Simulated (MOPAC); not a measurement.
# One shape, several levels: C2H5AlClF (SMILES C[C](F)([AlH2])Cl)

Aim: a comparison of 5 runs (AM1, MNDO, PM6, PM6-D3H4, PM7) of C2H5AlClF. 

The results are computed with MOPAC 23.2.5.

3 further runs of the same task are left out: 1 that didn't finish, 2 set aside as unsound or not needed.

### 1 The structure to begin with

C2H5AlClF has 10 atoms, charge 0, and is taken as a singlet. SMILES: `C[C](F)([AlH2])Cl`. Geometry: a rough force-field guess.

Bond lengths: C1–C2 1.517 Å, C2–F3 1.357 Å, C2–Al4 2.026 Å, C2–Cl5 1.794 Å, C1–H6 1.184 Å, C1–H7 1.083 Å, C1–H8 1.071 Å, Al4–H9 1.673 Å, Al4–H10 1.533 Å. Some angles: C1–C2–F3 106.8°, C1–C2–Al4 113.5°, C1–C2–Cl5 111.8°, F3–C2–Al4 107.5°, F3–C2–Cl5 108.0°, Al4–C2–Cl5 109.1°, C2–C1–H6 106.5°, C2–C1–H7 110.2°, C2–C1–H8 110.7°, C2–Al4–H9 117.4°.

### 2 Energy and forces at AM1 (run 1)

calc.mop reads:

```
AM1 DISP GRADIENTS BONDS 1SCF AUX(PRECISION=6) THREADS=1
gradient of C2H5AlClF

C -0.754000 1 -1.085900 1 0.039500 1
C 0.304300 1 -0.176300 1 -0.555600 1
F 1.429700 1 -0.922400 1 -0.693900 1
Al 0.763600 1 1.406600 1 0.623400 1
Cl -0.168800 1 0.420800 1 -2.179300 1
H -1.741700 1 -0.439900 1 0.129200 1
H -0.967600 1 -1.904900 1 -0.636600 1
H -0.466600 1 -1.410600 1 1.019200 1
H -0.137800 1 1.614100 1 2.017500 1
H 1.822000 1 2.447300 1 0.239600 1
```

Command:

```bash
$ mopac calc.mop
```

calc.out:

```text
MOPAC v23.2.5
AM1 CALCULATION RESULTS
[...]
           Empirical Formula: C2 H5 F Al Cl  =    10 atoms
      MOLECULAR POINT GROUP   :   C1
[...]
     SCF FIELD WAS ACHIEVED
[...]
                              SUM =        -31.05167 KCAL/MOL = FINAL HEAT OF FORMATION
          TOTAL ENERGY            =      -1232.51113 EV
          ELECTRONIC ENERGY       =      -3341.80986 EV
          CORE-CORE REPULSION     =       2109.29873 EV
          COSMO AREA              =        137.03 SQUARE ANGSTROMS
          COSMO VOLUME            =        133.56 CUBIC ANGSTROMS
          GRADIENT NORM           =        149.27477          =       47.20483 PER ATOM
          IONIZATION POTENTIAL    =         10.111086 EV
          HOMO LUMO ENERGIES (EV) =        -10.111 -1.478
          NO. OF FILLED LEVELS    =         15
          MOLECULAR WEIGHT        =        110.4944         POINT GROUP:  C1
[...]
              NET ATOMIC CHARGES AND DIPOLE CONTRIBUTIONS
  ATOM NO.   TYPE          CHARGE      No. of ELECS.   s-Pop       p-Pop
    1          C          -0.241215        4.2412     1.23356     3.00766
    2          C          -0.013323        4.0133     1.29008     2.72325
    3          F          -0.151515        7.1515     1.91552     5.23599
    4         Al           0.387705        2.6123     1.12671     1.48559
    5         Cl          -0.151540        7.1515     1.98724     5.16430
    6          H           0.089088        0.9109     0.91091
    7          H           0.100911        0.8991     0.89909
    8          H           0.096949        0.9031     0.90305
    9          H          -0.062485        1.0625     1.06248
   10          H          -0.054574        1.0546     1.05457
 DIPOLE           X         Y         Z       TOTAL
 POINT-CHG.    -0.509     1.359     2.795     3.150
 HYBRID        -0.091    -0.879    -0.663     1.105
 SUM           -0.601     0.481     2.132     2.266
[...]
 * JOB ENDED NORMALLY *
[...]
```

Wall time 0.04 s (1 thread of Arm Neoverse N1, shared host).

### 3 Energy and gradient at MNDO (run 2)

c2h5alclf.mop reads:

```
MNDO 1SCF BONDS DISP GRADIENTS AUX(PRECISION=6) THREADS=1
C2H5AlClF

C -0.754000 1 -1.085900 1 0.039500 1
C 0.304300 1 -0.176300 1 -0.555600 1
F 1.429700 1 -0.922400 1 -0.693900 1
Al 0.763600 1 1.406600 1 0.623400 1
Cl -0.168800 1 0.420800 1 -2.179300 1
H -1.741700 1 -0.439900 1 0.129200 1
H -0.967600 1 -1.904900 1 -0.636600 1
H -0.466600 1 -1.410600 1 1.019200 1
H -0.137800 1 1.614100 1 2.017500 1
H 1.822000 1 2.447300 1 0.239600 1
```

Command:

```bash
$ mopac c2h5alclf.mop
```

c2h5alclf.out:

```text
MOPAC v23.2.5
MNDO CALCULATION RESULTS
[...]
           Empirical Formula: C2 H5 F Al Cl  =    10 atoms
      MOLECULAR POINT GROUP   :   C1
[...]
     SCF FIELD WAS ACHIEVED
[...]
                              SUM =        -25.63519 KCAL/MOL = FINAL HEAT OF FORMATION
          TOTAL ENERGY            =      -1207.57081 EV
          ELECTRONIC ENERGY       =      -3320.06236 EV
          CORE-CORE REPULSION     =       2112.49155 EV
          COSMO AREA              =        137.03 SQUARE ANGSTROMS
          COSMO VOLUME            =        133.56 CUBIC ANGSTROMS
          GRADIENT NORM           =        166.16345          =       52.54550 PER ATOM
          IONIZATION POTENTIAL    =         10.647626 EV
          HOMO LUMO ENERGIES (EV) =        -10.648 -0.628
          NO. OF FILLED LEVELS    =         15
          MOLECULAR WEIGHT        =        110.4944         POINT GROUP:  C1
[...]
              NET ATOMIC CHARGES AND DIPOLE CONTRIBUTIONS
  ATOM NO.   TYPE          CHARGE      No. of ELECS.   s-Pop       p-Pop
    1          C           0.007136        3.9929     1.22388     2.76898
    2          C           0.022082        3.9779     1.29750     2.68041
    3          F          -0.232870        7.2329     1.89001     5.34286
    4         Al           0.819594        2.1804     1.03024     1.15017
    5         Cl          -0.216899        7.2169     1.98528     5.23162
    6          H           0.004014        0.9960     0.99599
    7          H           0.026401        0.9736     0.97360
    8          H           0.018327        0.9817     0.98167
    9          H          -0.229682        1.2297     1.22968
   10          H          -0.218103        1.2181     1.21810
 DIPOLE           X         Y         Z       TOTAL
 POINT-CHG.    -0.365     1.356     2.978     3.292
 HYBRID        -0.202    -0.767    -0.626     1.010
 SUM           -0.567     0.589     2.352     2.490
[...]
 * JOB ENDED NORMALLY *
[...]
```

Wall time 0.04 s (1 thread of Arm Neoverse N1, shared host).

Run 3 isn't shown in full; the table further down has it.

### 4 Energy and forces at PM6-D3H4 (run 4)

input.mop reads:

```
PM6-D3H4 1SCF BONDS GRADIENTS DISP THREADS=1 AUX(PRECISION=6)
C2H5AlClF charge 0

C     -0.754000 1    -1.085900 1     0.039500 1
C      0.304300 1    -0.176300 1    -0.555600 1
F      1.429700 1    -0.922400 1    -0.693900 1
Al     0.763600 1     1.406600 1     0.623400 1
Cl    -0.168800 1     0.420800 1    -2.179300 1
H     -1.741700 1    -0.439900 1     0.129200 1
H     -0.967600 1    -1.904900 1    -0.636600 1
H     -0.466600 1    -1.410600 1     1.019200 1
H     -0.137800 1     1.614100 1     2.017500 1
H      1.822000 1     2.447300 1     0.239600 1
```

Command:

```bash
$ mopac input.mop
```

input.out:

```text
MOPAC v23.2.5
PM6-D3H4 CALCULATION RESULTS
[...]
           Empirical Formula: C2 H5 F Al Cl  =    10 atoms
      MOLECULAR POINT GROUP   :   C1
[...]
     SCF FIELD WAS ACHIEVED
[...]
                              SUM =        -16.41055 KCAL/MOL = FINAL HEAT OF FORMATION
          TOTAL ENERGY            =      -1088.28688 EV
          ELECTRONIC ENERGY       =      -3171.51437 EV
          CORE-CORE REPULSION     =       2083.22749 EV
          COSMO AREA              =        137.03 SQUARE ANGSTROMS
          COSMO VOLUME            =        133.56 CUBIC ANGSTROMS
          GRADIENT NORM           =        115.16007          =       36.41681 PER ATOM
          IONIZATION POTENTIAL    =         10.227094 EV
          HOMO LUMO ENERGIES (EV) =        -10.227  0.057
          NO. OF FILLED LEVELS    =         15
          MOLECULAR WEIGHT        =        110.4944         POINT GROUP:  C1
[...]
              NET ATOMIC CHARGES AND DIPOLE CONTRIBUTIONS
  ATOM NO.   TYPE          CHARGE      No. of ELECS.   s-Pop       p-Pop       d-Pop
    1          C          -0.512890        4.5129     1.09615     3.41674
    2          C           0.092210        3.9078     1.21315     2.69464
    3          F          -0.194691        7.1947     1.97000     5.22469
    4         Al           0.429042        2.5710     1.08988     1.45151     0.02956
    5         Cl          -0.202720        7.2027     1.99100     5.20455     0.00717
    6          H           0.179119        0.8209     0.82088
    7          H           0.176061        0.8239     0.82394
    8          H           0.168374        0.8316     0.83163
    9          H          -0.079248        1.0792     1.07925
   10          H          -0.055257        1.0553     1.05526
 DIPOLE           X         Y         Z       TOTAL
 POINT-CHG.    -0.732     1.554     3.278     3.701
 HYBRID        -0.024    -0.836    -0.711     1.098
 SUM           -0.756     0.718     2.567     2.771
[...]
 * JOB ENDED NORMALLY *
[...]
```

Run time: 0.04 s. Hardware: 1 thread of Arm Neoverse N1, shared host.

### 5 Energy and forces at PM7 (run 5)

job.mop reads:

```
PM7 1SCF DISP GRADIENTS BONDS AUX(PRECISION=9) THREADS=1
C2H5AlClF, PM7

C -0.754000 1 -1.085900 1 0.039500 1
C 0.304300 1 -0.176300 1 -0.555600 1
F 1.429700 1 -0.922400 1 -0.693900 1
Al 0.763600 1 1.406600 1 0.623400 1
Cl -0.168800 1 0.420800 1 -2.179300 1
H -1.741700 1 -0.439900 1 0.129200 1
H -0.967600 1 -1.904900 1 -0.636600 1
H -0.466600 1 -1.410600 1 1.019200 1
H -0.137800 1 1.614100 1 2.017500 1
H 1.822000 1 2.447300 1 0.239600 1
```

Command:

```bash
$ mopac job.mop
```

job.out:

```text
MOPAC v23.2.5
PM7 CALCULATION RESULTS
[...]
           Empirical Formula: C2 H5 F Al Cl  =    10 atoms
      MOLECULAR POINT GROUP   :   C1
[...]
     SCF FIELD WAS ACHIEVED
[...]
                              SUM =         -5.45686 KCAL/MOL = FINAL HEAT OF FORMATION
          TOTAL ENERGY            =      -1108.65231 EV
          ELECTRONIC ENERGY       =      -3217.79781 EV
          CORE-CORE REPULSION     =       2109.14550 EV
          COSMO AREA              =        137.03 SQUARE ANGSTROMS
          COSMO VOLUME            =        133.56 CUBIC ANGSTROMS
          GRADIENT NORM           =        151.34594          =       47.85979 PER ATOM
          IONIZATION POTENTIAL    =         10.632957 EV
          HOMO LUMO ENERGIES (EV) =        -10.633 -1.922
          NO. OF FILLED LEVELS    =         15
          MOLECULAR WEIGHT        =        110.4944         POINT GROUP:  C1
[...]
              NET ATOMIC CHARGES AND DIPOLE CONTRIBUTIONS
  ATOM NO.   TYPE          CHARGE      No. of ELECS.   s-Pop       p-Pop       d-Pop
    1          C          -0.457150        4.4571     1.05472     3.40243
    2          C          -0.021648        4.0216     1.17645     2.84520
    3          F          -0.188612        7.1886     1.96693     5.22168
    4         Al           0.555617        2.4444     0.46308     1.31777     0.66353
    5         Cl          -0.161267        7.1613     1.98315     5.17066     0.00746
    6          H           0.179009        0.8210     0.82099
    7          H           0.172975        0.8270     0.82703
    8          H           0.166382        0.8336     0.83362
    9          H          -0.110810        1.1108     1.11081
   10          H          -0.134497        1.1345     1.13450
 DIPOLE           X         Y         Z       TOTAL
 POINT-CHG.    -1.281     1.138     3.120     3.559
 HYBRID         0.215    -1.958    -1.192     2.303
 SUM           -1.066    -0.820     1.927     2.350
[...]
 * JOB ENDED NORMALLY *
[...]
```

It took 0.06 s on 1 thread of Arm Neoverse N1, shared host.

### 6 The series

| run | level | heat of formation (kcal/mol) | dipole moment (D) | HOMO energy (eV) | LUMO energy (eV) | wall time |
| --- | --- | --- | --- | --- | --- | --- |
| 1 | AM1 | -31.05 | 2.27 | -10.11 | -1.48 | 0.04 s |
| 2 | MNDO | -25.64 | 2.49 | -10.65 | -0.63 | 0.04 s |
| 3 | PM6 | -20.27 | 2.77 | -10.23 | 0.06 | 0.04 s |
| 4 | PM6-D3H4 | -16.41 | 2.77 | -10.23 | 0.06 | 0.04 s |
| 5 | PM7 | -5.46 | 2.35 | -10.63 | -1.92 | 0.06 s |

### 7 Outcome

| quantity | value |
| --- | --- |
| run 5: total energy | -40.74222 Eh |
| run 5: dipole moment | 2.35 D |
| run 5: HOMO energy | -10.63 eV |
| run 5: LUMO energy | -1.92 eV |
| run 5: HOMO–LUMO gap | 8.71 eV |
| run 5: dispersion energy | -1.64 kJ/mol |
| run 5: heat of formation at this unrelaxed shape | -5.5 kcal/mol |
| run 5: largest force on an atom | 3.823 eV/Å |

In words: The dipole moment (its size) runs from 2.27 D (AM1) to 2.77 D (PM6). The HOMO–LUMO gap runs from 8.63 eV (AM1) to 10.28 eV (PM6). Force-field and semi-empirical energies have zeros of their own, so their totals don't compare. All runs together took 0.22 s, the longest 0.06 s.
